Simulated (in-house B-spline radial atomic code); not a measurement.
# Bk²⁺ in a hard spherical wall

Wanted: the cost of confining Bk²⁺, radius by radius. More than one configuration is followed.

The numbers are computed with in-house B-spline radial atomic code version 1 (non-relativistic LDA (Slater, VWN5), spherical fractional occupations, point nucleus, basis-set limit), except any that are marked as measured or tabulated.

**1. What is computed**

| Property | Result |
| --- | --- |
| element | berkelium (Z = 97) |
| charge | +2 |
| electrons | 95 |
| configuration | [Rn] 5f9 |
| Hamiltonian | non-relativistic |
| nucleus | point |

The outer shells:

[Rn] 5f9
```
[Rn] core
5f [↑↓][↑↓][↑ ][↑ ][↑ ][↑ ][↑ ]
```

The boxes only draw the filling; these runs are spin-restricted and spherical.

**2. The free system**

The run's settings:

```ini
Z = 97
electrons = 95.0
configuration = [Rn] 5f9
hamiltonian = nr
method = lda,vwn
spin_polarised = False
```

Main fields of the result record, rounded:

```text
{
  "status": "converged",
  "scf [iteration, energy, orbital gradient]": [
    [1, -29053.0577002, 1.06],
    [2, -29065.3777596, 1.0],
    [3, -29092.2709132, 0.217],
    [4, -29093.2056798, 0.0666],
    [5, -29093.3216901, 0.0313],
    [6, -29093.3457363, 0.00663],
    [7, -29093.3458013, 0.00338],
    [8, -29093.3463967, 0.000132],
    [9, -29093.3463972, 1.2e-05],
    [10, -29093.3463972, 3.97e-07]
  ],
  "energy [hartree]": {"total": -29093.3463972, "kinetic": 29085.6826109, "nuclear": -69002.3035168, "coulomb": 11287.3499246, "xc": -464.075415809},
  "orbitals [hartree, bohr; first row names the columns]": [
    ["name", "occ", "eps", "<r>", "<r^2>", "<1/r>", "r_max", "density_at_nucleus", "spin_orbit_zeta"],
    ["1s", 2.0, -4118.8772, 0.01559, 0.00032462, 96.397, 0.010355, 286900.0, "-"],
    ["2s", 2.0, -722.47263, 0.065112, 0.0049639, 22.912, 0.055938, 32373.0, "-"],
    ["2p", 6.0, -700.45373, 0.054859, 0.0036379, 22.967, 0.043244, "-", 83.798],
    ["3s", 2.0, -185.45925, 0.16146, 0.029671, 9.0637, 0.1507, 7562.5, "-"],
    ["3p", 6.0, -174.52367, 0.15287, 0.026984, 9.0348, 0.14099, "-", 19.134],
    ["3d", 10.0, -154.02504, 0.13214, 0.020303, 8.9938, 0.10956, "-", 3.2248],
    ["4s", 2.0, -48.257123, 0.34145, 0.13101, 4.1466, 0.32647, 2071.0, "-"],
    ["4p", 6.0, -43.110738, 0.33985, 0.13069, 4.0754, 0.32257, "-", 5.0606],
    ["4d", 10.0, -33.469212, 0.33394, 0.12788, 3.9345, 0.30914, "-", 0.78349],
    ["5s", 2.0, -10.801932, 0.69406, 0.53786, 1.9621, 0.66107, 553.52, "-"],
    ["5p", 6.0, -8.7386754, 0.72026, 0.58181, 1.8734, 0.67832, "-", 1.2699],
    ["4f", 14.0, -20.019819, 0.31672, 0.11641, 3.7185, 0.2591, "-", 0.16904],
    ["5d", 10.0, -5.0922187, 0.79137, 0.71069, 1.6731, 0.72069, "-", 0.16501],
    ["6s", 2.0, -1.8392916, 1.5786, 2.7845, 0.81592, 1.4256, 98.427, "-"],
    ["6p", 6.0, -1.2790186, 1.7809, 3.5671, 0.71737, 1.5662, "-", 0.18436],
    ["5f", 9.0, -0.88240759, 1.1168, 1.5134, 1.1876, 0.85902, "-", 0.018429]
  ],
  "sum_r [bohr^k]": {"-1": 711.364, "1": 51.06461, "2": 56.67761},
  "density_at_nucleus [bohr^-3]": 659118.3,
  "mass_velocity [hartree]": -7640.308,
  "darwin [hartree]": 5347.929
}
```

Run time: 0.17 s. Hardware: 1 thread, shared host.

**3. Wall at 6.84 bohr, configuration [Rn] 5f9**

Changes to the settings of step 2:

```diff
@@ -6 +6,2 @@
 spin_polarised = False
+wall_radius = 6.84
```

Results of the run:

```text
{
  "status": "converged",
  "iterations": 10,
  "energy [hartree]": {"total": -29093.3463486, "kinetic": 29085.6834831, "nuclear": -69002.3143081, "coulomb": 11287.3600707, "xc": -464.07559437},
  "orbitals [hartree, bohr; first row names the columns]": [
    ["name", "occ", "eps", "<r>"],
    ["1s", 2.0, -4118.8771, 0.01559],
    ["2s", 2.0, -722.47251, 0.065112],
    ["2p", 6.0, -700.45362, 0.054859],
    ["3s", 2.0, -185.45914, 0.16146],
    ["3p", 6.0, -174.52356, 0.15287],
    ["3d", 10.0, -154.02493, 0.13214],
    ["4s", 2.0, -48.257012, 0.34145],
    ["4p", 6.0, -43.110627, 0.33985],
    ["4d", 10.0, -33.469102, 0.33394],
    ["5s", 2.0, -10.801824, 0.69406],
    ["5p", 6.0, -8.738568, 0.72026],
    ["4f", 14.0, -20.019708, 0.31672],
    ["5d", 10.0, -5.0921128, 0.79137],
    ["6s", 2.0, -1.8392094, 1.5786],
    ["6p", 6.0, -1.2789385, 1.7808],
    ["5f", 9.0, -0.88230849, 1.1168]
  ],
  "sum_r [bohr^k]": {"-1": 711.3641, "1": 51.06374, "2": 56.67135},
  "pressure [GPa]": 0.0064762,
  "energy_minus_base [hartree]": 4.85386518e-05
}
```

Wall time 0.05 s (1 thread, shared host).

energy_minus_base is the energy less that of the reference run. pressure is −dE/dV on the wall, from the slope of the orbitals there.

**4. Wall at 3.17 bohr, configuration [Rn] 5f9**

Changes to the settings of step 3:

```diff
@@ -6,2 +6,2 @@
 spin_polarised = False
-wall_radius = 6.84
+wall_radius = 3.17
```

Results of the run:

```text
{
  "status": "converged",
  "iterations": 9,
  "energy [hartree]": {"total": -29092.6669519, "kinetic": 29090.4198733, "nuclear": -69030.158442, "coulomb": 11311.6302834, "xc": -464.558666568},
  "orbitals [hartree, bohr; first row names the columns]": [
    ["name", "occ", "eps", "<r>"],
    ["1s", 2.0, -4118.5918, 0.01559],
    ["2s", 2.0, -722.19406, 0.065112],
    ["2p", 6.0, -700.17415, 0.054859],
    ["3s", 2.0, -185.18484, 0.16146],
    ["3p", 6.0, -174.24891, 0.15287],
    ["3d", 10.0, -153.74982, 0.13214],
    ["4s", 2.0, -47.987598, 0.34147],
    ["4p", 6.0, -42.84116, 0.33987],
    ["4d", 10.0, -33.199541, 0.33396],
    ["5s", 2.0, -10.546581, 0.69451],
    ["5p", 6.0, -8.4848599, 0.72092],
    ["4f", 14.0, -19.749833, 0.31676],
    ["5d", 10.0, -4.8432858, 0.79312],
    ["6s", 2.0, -1.6362729, 1.5346],
    ["6p", 6.0, -1.046047, 1.647],
    ["5f", 9.0, -0.65013125, 1.0958]
  ],
  "sum_r [bohr^k]": {"-1": 711.6511, "1": 50.00757, "2": 51.86549},
  "pressure [GPa]": 399.5771,
  "energy_minus_base [hartree]": 0.679445265
}
```

It took 0.05 s on 1 thread, shared host.

**5. Wall at 1.24 bohr, configuration [Rn] 5f9**

Changes to the settings of step 4:

```diff
@@ -6,2 +6,2 @@
 spin_polarised = False
-wall_radius = 3.17
+wall_radius = 1.24
```

Results of the run:

```text
{
  "status": "converged",
  "iterations": 8,
  "energy [hartree]": {"total": -28933.0666813, "kinetic": 29658.33737, "nuclear": -70278.2159918, "coulomb": 12172.2883258, "xc": -485.47638529},
  "orbitals [hartree, bohr; first row names the columns]": [
    ["name", "occ", "eps", "<r>"],
    ["1s", 2.0, -4105.9197, 0.01559],
    ["2s", 2.0, -710.12207, 0.06513],
    ["2p", 6.0, -687.99903, 0.054877],
    ["3s", 2.0, -173.84252, 0.16172],
    ["3p", 6.0, -162.8415, 0.15316],
    ["3d", 10.0, -142.20371, 0.13242],
    ["4s", 2.0, -37.952478, 0.34543],
    ["4p", 6.0, -32.79733, 0.3445],
    ["4d", 10.0, -23.124227, 0.34033],
    ["5s", 2.0, -2.8504206, 0.68605],
    ["5p", 6.0, -0.74696603, 0.69779],
    ["4f", 14.0, -9.5717123, 0.32767],
    ["5d", 10.0, 3.1284699, 0.71752],
    ["6s", 2.0, 14.819621, 0.76659],
    ["6p", 6.0, 16.578466, 0.75766],
    ["5f", 9.0, 8.2955546, 0.7367]
  ],
  "sum_r [bohr^k]": {"-1": 724.5177, "1": 39.24921, "2": 25.18408},
  "pressure [GPa]": 900514.9,
  "energy_minus_base [hartree]": 160.279716
}
```

It took 0.04 s on 1 thread, shared host.

**6. Wall at 6.84 bohr, configuration [Xe] 4f14 5d10 5f9 6s2 6p5 6f1**

The run's settings:

```ini
Z = 97
electrons = 95.0
configuration = [Xe] 4f14 5d10 5f9 6s2 6p5 6f1
hamiltonian = nr
method = lda,vwn
spin_polarised = False
wall_radius = 6.84
```

Results of the run:

```text
{
  "status": "converged",
  "iterations": 10,
  "energy [hartree]": {"total": -29092.0725654, "kinetic": 29084.7657322, "nuclear": -68980.4627274, "coulomb": 11267.3771451, "xc": -463.752715304},
  "orbitals [hartree, bohr; first row names the columns]": [
    ["name", "occ", "eps", "<r>"],
    ["1s", 2.0, -4119.1016, 0.01559],
    ["2s", 2.0, -722.68952, 0.065112],
    ["2p", 6.0, -700.67196, 0.054859],
    ["3s", 2.0, -185.67128, 0.16146],
    ["3p", 6.0, -174.73594, 0.15287],
    ["3d", 10.0, -154.23763, 0.13214],
    ["4s", 2.0, -48.469732, 0.34145],
    ["4p", 6.0, -43.323378, 0.33985],
    ["4d", 10.0, -33.681802, 0.33393],
    ["5s", 2.0, -11.014399, 0.69412],
    ["5p", 6.0, -8.9513777, 0.72033],
    ["4f", 14.0, -20.231876, 0.31672],
    ["5d", 10.0, -5.3052585, 0.79133],
    ["5f", 9.0, -1.0884572, 1.1003],
    ["6s", 2.0, -2.0278348, 1.5595],
    ["6p", 5.0, -1.4536946, 1.7442],
    ["6f", 1.0, -0.12917483, 3.9751]
  ],
  "sum_r [bohr^k]": {"-1": 711.1388, "1": 52.88927, "2": 68.6722},
  "pressure [GPa]": 2.469969,
  "energy_minus_base [hartree]": 1.27383174
}
```

Wall time 0.06 s (1 thread, shared host).

**7. Wall at 3.17 bohr, configuration [Xe] 4f14 5d10 5f9 6s2 6p5 6f1**

Changes to the settings of step 6:

```diff
@@ -6,2 +6,2 @@
 spin_polarised = False
-wall_radius = 6.84
+wall_radius = 3.17
```

Results of the run:

```text
{
  "status": "converged",
  "iterations": 9,
  "energy [hartree]": {"total": -29090.4080051, "kinetic": 29091.0812989, "nuclear": -69024.6587211, "coulomb": 11307.6508915, "xc": -464.481474393},
  "orbitals [hartree, bohr; first row names the columns]": [
    ["name", "occ", "eps", "<r>"],
    ["1s", 2.0, -4118.6463, 0.01559],
    ["2s", 2.0, -722.23529, 0.065112],
    ["2p", 6.0, -700.21778, 0.054859],
    ["3s", 2.0, -185.21791, 0.16146],
    ["3p", 6.0, -174.28227, 0.15287],
    ["3d", 10.0, -153.78349, 0.13214],
    ["4s", 2.0, -48.02574, 0.34148],
    ["4p", 6.0, -42.879335, 0.33988],
    ["4d", 10.0, -33.23752, 0.33398],
    ["5s", 2.0, -10.592777, 0.6948],
    ["5p", 6.0, -8.5320899, 0.72129],
    ["4f", 14.0, -19.786344, 0.31679],
    ["5d", 10.0, -4.8928665, 0.79368],
    ["5f", 9.0, -0.7021921, 1.0942],
    ["6s", 2.0, -1.6848046, 1.5307],
    ["6p", 5.0, -1.0912358, 1.6425],
    ["6f", 1.0, 1.1733794, 1.9365]
  ],
  "sum_r [bohr^k]": {"-1": 711.5944, "1": 50.26199, "2": 52.96917},
  "pressure [GPa]": 613.8912,
  "energy_minus_base [hartree]": 2.93839207
}
```

Wall time 0.05 s (1 thread, shared host).

**8. Wall at 1.24 bohr, configuration [Xe] 4f14 5d10 5f9 6s2 6p5 6f1**

Changes to the settings of step 7:

```diff
@@ -6,2 +6,2 @@
 spin_polarised = False
-wall_radius = 3.17
+wall_radius = 1.24
```

Results of the run:

```text
{
  "status": "converged",
  "iterations": 8,
  "energy [hartree]": {"total": -28925.6079056, "kinetic": 29653.7571773, "nuclear": -70272.5861362, "coulomb": 12178.7428142, "xc": -485.521760982},
  "orbitals [hartree, bohr; first row names the columns]": [
    ["name", "occ", "eps", "<r>"],
    ["1s", 2.0, -4105.9574, 0.01559],
    ["2s", 2.0, -710.04695, 0.065127],
    ["2p", 6.0, -687.94371, 0.054874],
    ["3s", 2.0, -173.71227, 0.16173],
    ["3p", 6.0, -162.71248, 0.15316],
    ["3d", 10.0, -142.07365, 0.13242],
    ["4s", 2.0, -37.873771, 0.34553],
    ["4p", 6.0, -32.719009, 0.34461],
    ["4d", 10.0, -23.044533, 0.34049],
    ["5s", 2.0, -2.8194909, 0.68645],
    ["5p", 6.0, -0.71734966, 0.6982],
    ["4f", 14.0, -9.4814011, 0.32803],
    ["5d", 10.0, 3.156423, 0.71795],
    ["5f", 9.0, 8.3239569, 0.73709],
    ["6s", 2.0, 14.847559, 0.76646],
    ["6p", 5.0, 16.607408, 0.75753],
    ["6f", 1.0, 24.071113, 0.70535]
  ],
  "sum_r [bohr^k]": {"-1": 724.4597, "1": 39.21459, "2": 25.13921},
  "pressure [GPa]": 904051.2,
  "energy_minus_base [hartree]": 167.738492
}
```

It took 0.04 s on 1 thread, shared host.

**9. Wall at 6.84 bohr, configuration [Xe] 4f14 5d10 5f10 6s2 6p5**

The run's settings:

```ini
Z = 97
electrons = 95.0
configuration = [Xe] 4f14 5d10 5f10 6s2 6p5
hamiltonian = nr
method = lda,vwn
spin_polarised = False
wall_radius = 6.84
```

Results of the run:

```text
{
  "status": "converged",
  "iterations": 10,
  "energy [hartree]": {"total": -29092.9230659, "kinetic": 29085.2553177, "nuclear": -69012.3441038, "coulomb": 11298.4462806, "xc": -464.280560406},
  "orbitals [hartree, bohr; first row names the columns]": [
    ["name", "occ", "eps", "<r>"],
    ["1s", 2.0, -4118.7703, 0.01559],
    ["2s", 2.0, -722.34859, 0.065111],
    ["2p", 6.0, -700.33289, 0.054858],
    ["3s", 2.0, -185.32279, 0.16146],
    ["3p", 6.0, -174.38773, 0.15287],
    ["3d", 10.0, -153.88995, 0.13214],
    ["4s", 2.0, -48.124801, 0.34146],
    ["4p", 6.0, -42.978472, 0.33986],
    ["4d", 10.0, -33.33677, 0.33394],
    ["5s", 2.0, -10.678588, 0.69473],
    ["5p", 6.0, -8.6177172, 0.72122],
    ["4f", 14.0, -19.885633, 0.31674],
    ["5d", 10.0, -4.9782876, 0.79365],
    ["5f", 10.0, -0.7998602, 1.1456],
    ["6s", 2.0, -1.7993171, 1.5928],
    ["6p", 5.0, -1.2487225, 1.8013]
  ],
  "sum_r [bohr^k]": {"-1": 711.4675, "1": 50.84925, "2": 56.11605},
  "pressure [GPa]": 0.009313958,
  "energy_minus_base [hartree]": 0.423331278
}
```

Wall time 0.07 s (1 thread, shared host).

**10. Wall at 3.17 bohr, configuration [Xe] 4f14 5d10 5f10 6s2 6p5**

Changes to the settings of step 9:

```diff
@@ -6,2 +6,2 @@
 spin_polarised = False
-wall_radius = 6.84
+wall_radius = 3.17
```

Results of the run:

```text
{
  "status": "converged",
  "iterations": 9,
  "energy [hartree]": {"total": -29092.2443266, "kinetic": 29089.8679503, "nuclear": -69041.0226505, "coulomb": 11323.6893038, "xc": -464.7789301},
  "orbitals [hartree, bohr; first row names the columns]": [
    ["name", "occ", "eps", "<r>"],
    ["1s", 2.0, -4118.4762, 0.01559],
    ["2s", 2.0, -722.06011, 0.065111],
    ["2p", 6.0, -700.04364, 0.054859],
    ["3s", 2.0, -185.03752, 0.16146],
    ["3p", 6.0, -174.10215, 0.15287],
    ["3d", 10.0, -153.60399, 0.13214],
    ["4s", 2.0, -47.844529, 0.34147],
    ["4p", 6.0, -42.698152, 0.33987],
    ["4d", 10.0, -33.05635, 0.33397],
    ["5s", 2.0, -10.412729, 0.69522],
    ["5p", 6.0, -8.3535518, 0.72195],
    ["4f", 14.0, -19.604793, 0.31678],
    ["5d", 10.0, -4.7195462, 0.7956],
    ["5f", 10.0, -0.55883656, 1.1154],
    ["6s", 2.0, -1.5900107, 1.5448],
    ["6p", 5.0, -1.007356, 1.6574]
  ],
  "sum_r [bohr^k]": {"-1": 711.7631, "1": 49.75787, "2": 51.14702},
  "pressure [GPa]": 390.5077,
  "energy_minus_base [hartree]": 1.10207059
}
```

Wall time 0.05 s (1 thread, shared host).

**11. Wall at 1.24 bohr, configuration [Xe] 4f14 5d10 5f10 6s2 6p5**

Changes to the settings of step 10:

```diff
@@ -6,2 +6,2 @@
 spin_polarised = False
-wall_radius = 3.17
+wall_radius = 1.24
```

Results of the run:

```text
{
  "status": "converged",
  "iterations": 8,
  "energy [hartree]": {"total": -28941.3441632, "kinetic": 29629.7403863, "nuclear": -70256.5109508, "coulomb": 12170.8356198, "xc": -485.409218499},
  "orbitals [hartree, bohr; first row names the columns]": [
    ["name", "occ", "eps", "<r>"],
    ["1s", 2.0, -4106.1252, 0.01559],
    ["2s", 2.0, -710.22298, 0.065127],
    ["2p", 6.0, -688.1182, 0.054874],
    ["3s", 2.0, -173.86997, 0.16171],
    ["3p", 6.0, -162.87311, 0.15314],
    ["3d", 10.0, -142.24177, 0.1324],
    ["4s", 2.0, -37.966871, 0.34535],
    ["4p", 6.0, -32.81216, 0.34441],
    ["4d", 10.0, -23.138685, 0.3402],
    ["5s", 2.0, -2.8221605, 0.68595],
    ["5p", 6.0, -0.71876317, 0.6977],
    ["4f", 14.0, -9.5808871, 0.3275],
    ["5d", 10.0, 3.1566364, 0.71747],
    ["5f", 10.0, 8.3241827, 0.73674],
    ["6s", 2.0, 14.838033, 0.76662],
    ["6p", 5.0, 16.596225, 0.75768]
  ],
  "sum_r [bohr^k]": {"-1": 724.2939, "1": 39.223, "2": 25.11607},
  "pressure [GPa]": 855235.8,
  "energy_minus_base [hartree]": 152.002234
}
```

Run time: 0.04 s. Hardware: 1 thread, shared host.

**12. Results against the radius**

| configuration | radius (bohr) | energy above the free system (eV) | pressure (GPa) | highest level (eV) |
| --- | --- | --- | --- | --- |
| [Rn] 5f9 | 6.84 | 0.0013 | 0.00648 | -24.009 (5f) |
| [Rn] 5f9 | 3.17 | 18.489 | 400 | -17.691 (5f) |
| [Rn] 5f9 | 1.24 | 4361.43 | 900515 | 451.12 (6p) |
| [Xe] 4f14 5d10 5f9 6s2 6p5 6f1 | 6.84 | 34.663 | 2.47 | -3.515 (6f) |
| [Xe] 4f14 5d10 5f9 6s2 6p5 6f1 | 3.17 | 79.958 | 614 | 31.929 (6f) |
| [Xe] 4f14 5d10 5f9 6s2 6p5 6f1 | 1.24 | 4564.40 | 904051 | 655.01 (6f) |
| [Xe] 4f14 5d10 5f10 6s2 6p5 | 6.84 | 11.519 | 0.00931 | -21.765 (5f) |
| [Xe] 4f14 5d10 5f10 6s2 6p5 | 3.17 | 29.989 | 391 | -15.207 (5f) |
| [Xe] 4f14 5d10 5f10 6s2 6p5 | 1.24 | 4136.19 | 855236 | 451.61 (6p) |

**Reading.** For [Rn] 5f9 the energy above the free reference is 0.0013 eV at 6.84 bohr and 4361.43 eV at 1.24 bohr, where the electrons press on it with 900515 GPa. Its highest level passes zero between 3.17 and 1.24 bohr; in smaller spheres the level is positive, pushed up by confinement, and the wall keeps the electron in. Of [Rn] 5f9 and [Xe] 4f14 5d10 5f9 6s2 6p5 6f1, the first stays lower at every radius that both share. At 1.24 bohr the lowest of all 3 is [Xe] 4f14 5d10 5f10 6s2 6p5. A hard wall is a crude model of an atom's surroundings.
